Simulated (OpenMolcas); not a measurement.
**C2H6BFO (SMILES COB(C)F), step by step**

Wanted: the energy (HF/ANO-RCC-MB), then a single-point energy (CASSCF(2,2)/ANO-RCC-VDZP), then the energy along one coordinate (CASPT2(2,2)/ANO-RCC-VDZP), then the energy along one coordinate (SC-NEVPT2(2,2)/ANO-RCC-VDZP), then the energy along one coordinate (MC-PDFT[tPBE](2,2)/ANO-RCC-VDZP) of C2H6BFO. 

The calculation is run with OpenMolcas 26.06.

**1. The molecule**

C2H6BFO: 11 atoms, total charge 0, spin state singlet. SMILES: `COB(C)F`. Geometry: relaxed at PBE0-D4/def2-TZVP. This is one conformer, not always the lowest.

Bond lengths: C1–O2 1.408 Å, O2–B3 1.348 Å, B3–C4 1.569 Å, B3–F5 1.335 Å, C1–H6 1.092 Å, C1–H7 1.092 Å, C1–H8 1.093 Å, C4–H9 1.094 Å, C4–H10 1.090 Å, C4–H11 1.094 Å. Some angles: C1–O2–B3 123.8°, O2–B3–C4 126.0°, O2–B3–F5 114.4°, C4–B3–F5 119.6°, O2–C1–H6 109.0°, O2–C1–H7 108.9°, O2–C1–H8 112.4°, B3–C4–H9 111.5°, B3–C4–H10 111.3°, B3–C4–H11 111.4°.

**2. A single-point energy at HF/ANO-RCC-MB (DKH2) (run 1)**

Contents of input.xyz:

```xyz
11

C     -1.364400     0.711100     0.538500
O     -0.241000     1.227800    -0.135300
B      0.818600     0.482700    -0.508900
C      0.993200    -1.057900    -0.270600
F      1.779200     1.165200    -1.136000
H     -1.458500     1.207100     1.506900
H     -2.259100     0.924300    -0.050000
H     -1.294000    -0.367700     0.698100
H      0.947600    -1.307000     0.794000
H      1.947400    -1.412800    -0.660100
H      0.196300    -1.629800    -0.756000
```

Contents of step1.input:

```
&GATEWAY
 Coord
 input.xyz
 Basis
 ANO-RCC-MB
 Group
 NoSym

&SEWARD

&SCF
 PrOrbitals
 0

&LOCALISATION
 Occupied
 Freeze
 Pipek-Mezey

&LOCALISATION
 FileOrb
 $Project.LocOrb
 Virtual
 Pipek-Mezey
```

Command:

```bash
$ export MOLCAS_MEM=1860
$ pymolcas step1.input > step1.log
```

Output:

```text
--- Start Module: gateway ---
[...]
--- Stop Module: gateway /rc=_RC_ALL_IS_WELL_ ---
[...]
      Basis functions           31
[...]
       Convergence after  10 Iterations
[...]
::    Total SCF energy                               -278.2630852198
[...]
      Total spin, S                                     0.0000000000
[...]
      Total electronic charge=   40.000000
      Total            charge=   -0.000000
[...]
      Dipole Moment (debye):
      Origin of the operator (angstrom)=    0.4283    0.5302   -0.3233
                   X= -1.9837E+00               Y= -2.2862E+00               Z=  1.4784E+00           Total=  3.3686E+00
      Quadrupole Moment (debye*angstrom):
[...]
--- Start Module: localisation ---
[...]
--- Stop Module: localisation /rc=_RC_ALL_IS_WELL_ ---
--- Start Module: localisation ---
[...]
--- Stop Module: localisation /rc=_RC_ALL_IS_WELL_ ---
[...]
```

Wall time 4.2 s (1 thread of Arm Neoverse V1, shared host); peak memory 0.38 GiB.

**3. The energy at CASSCF(2,2)/ANO-RCC-VDZP (DKH2, RICD fitting) (run 2)**

input.xyz is that of step 2.

Contents of step2.input:

```
* C2H6BFO CASSCF

&GATEWAY
 Coord
 input.xyz
 Basis
 ANO-RCC-MB
 Group
 NoSym

&SEWARD

&RASSCF
 FileOrb
 $CurrDir/step1.LocOrb
 Alter
 2
 1 13 20
 1 21 26
 Spin
 1
 Nactel
 2 0 0
 Inactive
 19
 Ras2
 2
 OrbListing
 Nothing
>>> COPY $Project.RunFile RUNFIL1
>>> COPY $Project.RasOrb INPORB

&GATEWAY
 Coord
 input.xyz
 Basis
 ANO-RCC-VDZP
 Group
 NoSym
 RICD

&SEWARD
>>> COPY $Project.RunFile RUNFIL2

&EXPBAS

&RASSCF
 FileOrb
 $Project.ExpOrb
 Spin
 1
 Nactel
 2 0 0
 Inactive
 19
 Ras2
 2
 OrbListing
 Nothing
 OrbAppear
 Compact
```

Command:

```bash
$ export MOLCAS_MEM=1860
$ pymolcas step2.input > step2.log
```

Output:

```text
--- Start Module: gateway ---
[...]
--- Stop Module: gateway /rc=_RC_ALL_IS_WELL_ ---
[...]
      Basis functions           31
[...]
      Number of active orbitals                  2
[...]
      Spin quantum number                      0.0
[...]
      Active orbitals                            2
[...]
      Number of CSFs                             3
[...]
      Number of root(s) required                 1
[...]
      Convergence after  9 iterations
[...]
      printout of CI-coefficients larger than  0.05 for root  1
      energy=    -278.277396
      conf/sym  11     Coeff  Weight
             1  20   0.99547 0.99096
             3  02  -0.09510 0.00904
      Natural orbitals and occupation numbers for root  1
      sym 1:   1.981913   0.018087
      ************************************************************************************************************************
      *                                                    Final results                                                     *
[...]
::    RASSCF root number  1 Total energy:   -278.27739597
[...]
      Basis functions          100
[...]
--- Start Module: expbas ---
[...]
--- Stop Module: expbas /rc=_RC_ALL_IS_WELL_ ---
--- Start Module: rasscf ---
[...]
      Convergence after 14 iterations
[...]
      Natural orbitals and occupation numbers for root  1
      sym 1:   1.982059   0.017941
      ************************************************************************************************************************
      *                                                    Final results                                                     *
[...]
::    RASSCF root number  1 Total energy:   -278.62991507
[...]
      Total electronic charge=   40.000000
      Total            charge=   -0.000000
[...]
      Dipole Moment (debye):
      Origin of the operator (angstrom)=    0.4283    0.5302   -0.3233
                   X= -1.9428E+00               Y= -2.1881E+00               Z=  1.4218E+00           Total=  3.2533E+00
      Quadrupole Moment (debye*angstrom):
[...]
--- Stop Module: rasscf /rc=_RC_ALL_IS_WELL_ ---
[...]
```

Run time: 13 s. Hardware: 1 thread of Arm Neoverse V1, shared host; peak memory 0.38 GiB.

**4. An energy scan at CASPT2(2,2)/ANO-RCC-VDZP (DKH2, RICD fitting, ipea shift 0.25 Eh, pt2 variant SS) (run 3)**

Contents of step3.input:

```
>>> COPY $CurrDir/step2.RasOrb $Project.RasOrb
>>> ForEach K in (1, 2, 3, 4, 5, 6, 7, 8, 9)
&GATEWAY
Coord
$CurrDir/point$K.xyz
Basis
ANO-RCC-VDZP
Group
NoSym
RICD
&SEWARD
&RASSCF
FileOrb
$Project.RasOrb
Spin
1
Nactel
2 0 0
Inactive
19
Ras2
2
OrbListing
Nothing
OrbAppear
Compact
&CASPT2
Imaginary
0.2
Frozen
5
>>> EndDo
```

Command:

```bash
$ export MOLCAS_MEM=1860
$ pymolcas step3.input > step3.log
```

Output:

```text
[...]
      Basis functions          100
[...]
      Number of active orbitals                  2
[...]
      Spin quantum number                      0.0
[...]
      Active orbitals                            2
[...]
      Number of CSFs                             3
[...]
      Number of root(s) required                 1
[...]
      Convergence after  9 iterations
[...]
      Natural orbitals and occupation numbers for root  1
      sym 1:   1.987552   0.012448
      ************************************************************************************************************************
      *                                                    Final results                                                     *
[...]
::    RASSCF root number  1 Total energy:   -278.61909817
[...]
::    CASPT2 Root  1     Total energy:   -279.36464401
[...]
      Convergence after 11 iterations
[...]
      Natural orbitals and occupation numbers for root  1
      sym 1:   1.982063   0.017937
      ************************************************************************************************************************
      *                                                    Final results                                                     *
[...]
      Convergence after 10 iterations
[...]
      Natural orbitals and occupation numbers for root  1
      sym 1:   1.846342   0.153658
      ************************************************************************************************************************
      *                                                    Final results                                                     *
[...]
      Convergence after 10 iterations
[...]
      Natural orbitals and occupation numbers for root  1
      sym 1:   1.703205   0.296795
      ************************************************************************************************************************
      *                                                    Final results                                                     *
[...]
      Convergence after  9 iterations
[...]
      Natural orbitals and occupation numbers for root  1
      sym 1:   1.463866   0.536134
      ************************************************************************************************************************
      *                                                    Final results                                                     *
[...]
::    RASSCF root number  1 Total energy:   -278.47997423
[...]
::    CASPT2 Root  1     Total energy:   -279.21607303
[...]
      Convergence after  9 iterations
[...]
::    RASSCF root number  1 Total energy:   -278.47070635
[...]
::    CASPT2 Root  1     Total energy:   -279.20489836
[...]
```

Run time: 83 s. Hardware: 1 thread of Arm Neoverse V1, shared host; peak memory 0.086 GiB.

The scan, from its lowest point:

```
H6–C1 (Å)  energy (kJ/mol)
    0.983             26.5
    1.092              0.0
    1.201             13.6
    1.365             68.9
    1.584            161.2
    1.857            265.2
    2.184            353.8
    2.621            416.6
    3.276            446.0
```

**5. The energy along one coordinate at SC-NEVPT2(2,2)/ANO-RCC-VDZP (DKH2, RICD fitting, pt2 variant SC-NEVPT2) (run 4)**

Contents of step4.inp:

```
>>> COPY $CurrDir/step2.RasOrb $Project.RasOrb
>>> ForEach K in (1, 2, 3, 4, 5, 6, 7, 8, 9)

&GATEWAY
 Coord = $CurrDir/point$K.xyz
 Basis = ANO-RCC-VDZP
 Group = NoSym
 RICD

&SEWARD

&RASSCF
 FileOrb = $Project.RasOrb
 Spin = 1
 Nactel = 2 0 0
 Inactive = 19
 Ras2 = 2
 OrbListing = Nothing
 OrbAppear = Compact

&CASPT2
 SC-NEVPT2
 Frozen = 5
>>> EndDo
```

Command:

```bash
$ export MOLCAS_MEM=1860
$ pymolcas step4.inp > step4.log
```

Output:

```text
[...]
      Basis functions          100
[...]
      Number of active orbitals                  2
[...]
      Spin quantum number                      0.0
[...]
      Active orbitals                            2
[...]
      Number of CSFs                             3
[...]
      Number of root(s) required                 1
[...]
      Convergence after  9 iterations
[...]
      printout of CI-coefficients larger than  0.05 for root  1
      energy=    -278.619098
      conf/sym  11     Coeff  Weight
             1  20   0.99688 0.99378
             3  02  -0.07889 0.00622
      Natural orbitals and occupation numbers for root  1
      sym 1:   1.987552   0.012448
      ************************************************************************************************************************
      *                                                    Final results                                                     *
[...]
::    RASSCF root number  1 Total energy:   -278.61909817
[...]
      E2 (Variational):          -0.7421456604
[...]
::    SC-NEVPT2 Root  1     Total energy:   -279.36121143
[...]
      Convergence after 11 iterations
[...]
      Natural orbitals and occupation numbers for root  1
      sym 1:   1.982063   0.017937
      ************************************************************************************************************************
      *                                                    Final results                                                     *
[...]
      Convergence after 10 iterations
[...]
      Natural orbitals and occupation numbers for root  1
      sym 1:   1.846342   0.153658
      ************************************************************************************************************************
      *                                                    Final results                                                     *
[...]
      Convergence after 10 iterations
[...]
      Natural orbitals and occupation numbers for root  1
      sym 1:   1.703205   0.296795
      ************************************************************************************************************************
      *                                                    Final results                                                     *
[...]
      Convergence after  9 iterations
[...]
::    RASSCF root number  1 Total energy:   -278.47997423
[...]
::    SC-NEVPT2 Root  1     Total energy:   -279.21275495
[...]
      Convergence after  9 iterations
[...]
::    RASSCF root number  1 Total energy:   -278.47070635
[...]
      E2 (Variational):          -0.7311193338
[...]
      Reference weight:           0.82216
[...]
::    SC-NEVPT2 Root  1     Total energy:   -279.20182568
[...]
```

It took 77 s on 1 thread of Arm Neoverse V1, shared host; peak memory 0.086 GiB.

The scan, from its lowest point:

```
H6–C1 (Å)  energy (kJ/mol)
    0.983             27.5
    1.092              0.0
    1.201             12.8
    1.365             67.3
    1.584            159.4
    1.857            264.0
    2.184            353.9
    2.621            417.2
    3.276            445.9
```

**6. The energy along one coordinate at MC-PDFT[tPBE](2,2)/ANO-RCC-VDZP (DKH2, RICD fitting) (run 5)**

Contents of step5.input:

```
>>> COPY $CurrDir/step2.RasOrb $Project.RasOrb
>>> ForEach K in (1, 2, 3, 4, 5, 6, 7, 8, 9)

&GATEWAY
 Coord=$CurrDir/point$K.xyz
 Basis=ANO-RCC-VDZP
 Group=NoSym
 RICD

&SEWARD

&RASSCF
 FileOrb=$Project.RasOrb
 Spin=1
 Nactel=2 0 0
 Inactive=19
 Ras2=2
 OrbListing=Nothing
 OrbAppear=Compact

&MCPDFT
 KSDFT=T:PBE
>>> EndDo
```

Command:

```bash
$ export MOLCAS_MEM=1860
$ pymolcas step5.input > step5.log
```

Output:

```text
--- Start Module: gateway ---
[...]
      Basis functions          100
[...]
      Number of active orbitals                  2
[...]
      Spin quantum number                      0.0
[...]
      Active orbitals                            2
[...]
      Number of CSFs                             3
[...]
      Number of root(s) required                 1
[...]
      Convergence after  9 iterations
[...]
      printout of CI-coefficients larger than  0.05 for root  1
      energy=    -278.619098
      conf/sym  11     Coeff  Weight
             1  20   0.99688 0.99378
             3  02  -0.07889 0.00622
      Natural orbitals and occupation numbers for root  1
      sym 1:   1.987552   0.012448
      ************************************************************************************************************************
      *                                                    Final results                                                     *
[...]
::    RASSCF root number  1 Total energy:   -278.61909817
[...]
::    MCPDFT root number  1 Total energy:   -279.76298093
[...]
      Convergence after 11 iterations
[...]
      Natural orbitals and occupation numbers for root  1
      sym 1:   1.982063   0.017937
      ************************************************************************************************************************
      *                                                    Final results                                                     *
[...]
      Convergence after 10 iterations
[...]
      Natural orbitals and occupation numbers for root  1
      sym 1:   1.846342   0.153658
      ************************************************************************************************************************
      *                                                    Final results                                                     *
[...]
      Convergence after 10 iterations
[...]
      Natural orbitals and occupation numbers for root  1
      sym 1:   1.703205   0.296795
      ************************************************************************************************************************
      *                                                    Final results                                                     *
[...]
      Convergence after  9 iterations
[...]
::    RASSCF root number  1 Total energy:   -278.47997423
[...]
::    MCPDFT root number  1 Total energy:   -279.60558771
[...]
      Convergence after  9 iterations
[...]
::    RASSCF root number  1 Total energy:   -278.47070635
[...]
      Total electronic charge=   40.000000
      Total            charge=   -0.000000
[...]
::    MCPDFT root number  1 Total energy:   -279.59338495
[...]
```

Wall time 89 s (1 thread of Arm Neoverse V1, shared host); peak memory 0.086 GiB.

The scan, from its lowest point:

```
H6–C1 (Å)  energy (kJ/mol)
    0.983             26.8
    1.092              0.0
    1.201             12.9
    1.365             67.5
    1.584            160.5
    1.857            269.1
    2.184            367.1
    2.621            440.0
    3.276            472.1
```

**7. What came out**

```
                                                         quantity          value
                               run 1, HF/ANO-RCC-MB: total energy  -278.26309 Eh
                              run 1, HF/ANO-RCC-MB: dipole moment         3.37 D
                                run 1, HF/ANO-RCC-MB: HOMO energy      -13.86 eV
                                run 1, HF/ANO-RCC-MB: LUMO energy        4.50 eV
                              run 1, HF/ANO-RCC-MB: HOMO–LUMO gap       18.36 eV
                    run 2, CASSCF(2,2)/ANO-RCC-VDZP: total energy  -278.62992 Eh
  run 2, CASSCF(2,2)/ANO-RCC-VDZP: dipole moment (CASSCF density)         3.25 D
       run 3, CASPT2(2,2)/ANO-RCC-VDZP: lowest energy of the scan  -279.37475 Eh
    run 4, SC-NEVPT2(2,2)/ANO-RCC-VDZP: lowest energy of the scan  -279.37167 Eh
run 5, MC-PDFT[tPBE](2,2)/ANO-RCC-VDZP: lowest energy of the scan  -279.77319 Eh
```

What this shows: Mulliken charges (run 1, HF/ANO-RCC-MB) run from -0.67 on C4 to +0.94 on B3; they depend strongly on the basis.
